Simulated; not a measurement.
# Na started in the widest void in zincblende AlAs, 65 atoms, charge +1, part 2 of 2

PAW. The steps go on from the part before.

### Step 5. HSE06 single point

File in.yaml:

```yaml
crystal:
  lattice:
    - [11.348197, 0.000000, 0.000000]
    - [0.000000, 11.348197, 0.000000]
    - [0.000000, 0.000000, 11.348197]
  atoms:
    - { symbol: Al, position: [0.999227, 0.998303, 0.998189] }
    - { symbol: Al, position: [0.997388, 0.997634, 0.498602] }
    - { symbol: Al, position: [0.997389, 0.498718, 0.997517] }
    - { symbol: Al, position: [0.998820, 0.497286, 0.497168] }
    - { symbol: Al, position: [0.499801, 0.001996, 0.001877] }
    - { symbol: Al, position: [0.499857, 0.000339, 0.500628] }
    - { symbol: Al, position: [0.499857, 0.500744, 0.000223] }
    - { symbol: Al, position: [0.518111, 0.511101, 0.510986] }
    - { symbol: Al, position: [0.249271, 0.250095, 0.000090] }
    - { symbol: Al, position: [0.239774, 0.232787, 0.510023] }
    - { symbol: Al, position: [0.250944, 0.752627, 0.997599] }
    - { symbol: Al, position: [0.252639, 0.751652, 0.497487] }
    - { symbol: Al, position: [0.747812, 0.250012, 0.001879] }
    - { symbol: Al, position: [0.749732, 0.250296, 0.500595] }
    - { symbol: Al, position: [0.751782, 0.750510, 0.998315] }
    - { symbol: Al, position: [0.752819, 0.752813, 0.498887] }
    - { symbol: Al, position: [0.249270, 0.000205, 0.249978] }
    - { symbol: Al, position: [0.250943, 0.997716, 0.752510] }
    - { symbol: Al, position: [0.239769, 0.510138, 0.232672] }
    - { symbol: Al, position: [0.252637, 0.497606, 0.751538] }
    - { symbol: Al, position: [0.747812, 0.001996, 0.249897] }
    - { symbol: Al, position: [0.751781, 0.998432, 0.750395] }
    - { symbol: Al, position: [0.749733, 0.500712, 0.250178] }
    - { symbol: Al, position: [0.752818, 0.499003, 0.752696] }
    - { symbol: Al, position: [0.993121, 0.242407, 0.242291] }
    - { symbol: Al, position: [0.996109, 0.251220, 0.753833] }
    - { symbol: Al, position: [0.996110, 0.753949, 0.251104] }
    - { symbol: Al, position: [0.004440, 0.745955, 0.745838] }
    - { symbol: Al, position: [0.496615, 0.253401, 0.253286] }
    - { symbol: Al, position: [0.507285, 0.242881, 0.756525] }
    - { symbol: Al, position: [0.507284, 0.756641, 0.242765] }
    - { symbol: Al, position: [0.498769, 0.754340, 0.754223] }
    - { symbol: As, position: [0.125108, 0.122448, 0.122332] }
    - { symbol: As, position: [0.115839, 0.117250, 0.633931] }
    - { symbol: As, position: [0.115838, 0.634048, 0.117133] }
    - { symbol: As, position: [0.130267, 0.619928, 0.619811] }
    - { symbol: As, position: [0.621467, 0.128600, 0.128483] }
    - { symbol: As, position: [0.627693, 0.122618, 0.624801] }
    - { symbol: As, position: [0.627693, 0.624917, 0.122501] }
    - { symbol: As, position: [0.633766, 0.635226, 0.635110] }
    - { symbol: As, position: [0.372556, 0.377542, 0.125273] }
    - { symbol: As, position: [0.382887, 0.368092, 0.636062] }
    - { symbol: As, position: [0.374495, 0.876856, 0.124204] }
    - { symbol: As, position: [0.375191, 0.875703, 0.625257] }
    - { symbol: As, position: [0.873069, 0.375685, 0.124183] }
    - { symbol: As, position: [0.874772, 0.375146, 0.625128] }
    - { symbol: As, position: [0.872656, 0.877528, 0.124938] }
    - { symbol: As, position: [0.877246, 0.873369, 0.626128] }
    - { symbol: As, position: [0.372557, 0.125387, 0.377424] }
    - { symbol: As, position: [0.374493, 0.124322, 0.876739] }
    - { symbol: As, position: [0.382890, 0.636175, 0.367975] }
    - { symbol: As, position: [0.375192, 0.625375, 0.875587] }
    - { symbol: As, position: [0.873068, 0.124300, 0.375569] }
    - { symbol: As, position: [0.872658, 0.125053, 0.877411] }
    - { symbol: As, position: [0.874772, 0.625246, 0.375029] }
    - { symbol: As, position: [0.877246, 0.626243, 0.873251] }
    - { symbol: As, position: [0.114004, 0.366982, 0.366869] }
    - { symbol: As, position: [0.124886, 0.375134, 0.875459] }
    - { symbol: As, position: [0.124886, 0.875575, 0.375019] }
    - { symbol: As, position: [0.124203, 0.873375, 0.873257] }
    - { symbol: As, position: [0.624478, 0.377787, 0.377669] }
    - { symbol: As, position: [0.626019, 0.375924, 0.876852] }
    - { symbol: As, position: [0.626019, 0.876968, 0.375807] }
    - { symbol: As, position: [0.625596, 0.877673, 0.877557] }
    - { symbol: Na, position: [0.310842, 0.439621, 0.439504] }
  symmetry: { detect: false }
kpoints:
  mp_grid: { grid: [1, 1, 1], shift: [0.25, 0.25, 0.25] }
hamiltonian:
  xc: hse06
total_charge: 1
scf:
  occupations: { method: fermi_dirac, width: 0.01 }
output:
  forces: true
  eigenvalues: true
  populations: true
  charged_corrections: { epsilon: 10.1 }
  eigenstates: { kpoints: [[0.25, 0.25, 0.25]], e_range: [-6.0, 6.0], localisation: true }
```

Command:

```bash
> dft run in.yaml --threads 8 --pin off --max-ram 118750MiB --runs-dir r --events-out ev --progress --plain --backend cuda --devices 0, --max-vram 170GiB
```

Only the run's report was kept, not its log:

```
                   item             value
            plane waves             28425
               k points                 1
                  bands               357
              electrons               584
         SCF iterations                19
   outer exchange loops                 2
       free energy (eV)      -174174.4264
E at zero smearing (eV)      -174174.4264
      Fermi energy (eV)             7.116
   largest force (eV/Å)  0.092 on atom 57
     monopole term (eV)             0.178
```

Wall time 24 s (1 × NVIDIA GB200 with 8 threads of Arm Neoverse-V2, shared host); peak host memory 4.4 GiB.

At the single k point (¼, ¼, ¼) the filled levels end at 5.768 eV and the empty ones begin at 8.463 eV, a spacing of 2.69 eV.

Frontier states and how far they spread:

```
level (eV)  spin  filling  atoms sharing it  main element  its share  largest atom
     -0.37  both     2.00              47.2            As       0.71             –
     -0.36  both     2.00              48.4            As       0.71             –
     -0.34  both     2.00              51.6            As       0.71             –
     -0.02  both     2.00              52.5            As       0.73             –
      0.00  both     2.00              52.6            As       0.73             –
      2.69  both     0.00              59.0            Al       0.62             –
      2.72  both     0.00              59.5            Al       0.63             –
      2.73  both     0.00              60.4            Al       0.60             –
```

### Step 6. Outcome

What follows sums up all 2 parts.

```
                   level         time  top filled to lowest empty (eV)
      PBEsol, relaxation  3.8 s (GPU)                             1.93
                   HSE06   23 s (GPU)                             2.73
HSE06, at the band's top   24 s (GPU)                             2.69
```

| quantity | value |
| --- | --- |
| relaxation | 4 recorded steps, 1.06 eV gained |
| largest shift | 0.22 Å (Al8) |
| barrier forwards, backwards | 0.97, 0.89 eV |
| jump | Na by 2.45 Å |
| band iterations | 4 |
| top less start by HSE06 | 1.04 eV |

**Reading.** The relaxation lowers the energy by 1.06 eV; the largest shift is 0.22 Å (Al8). The PBEsol barrier is 0.97 eV forwards and 0.89 eV back, about 37 times kT at 300 K, without charge corrections. The cell's size and k points aren't converged for it. The top is a first-order saddle. On the same two geometries HSE06 gives 1.04 eV. At the same k points, PBEsol gives a spacing 0.79 eV smaller than the 2.73 eV of HSE06. In a defect cell this spacing can involve defect levels, so it need not be the gap. Spin–orbit coupling is left out, which matters for the band edges of the heavier elements here.
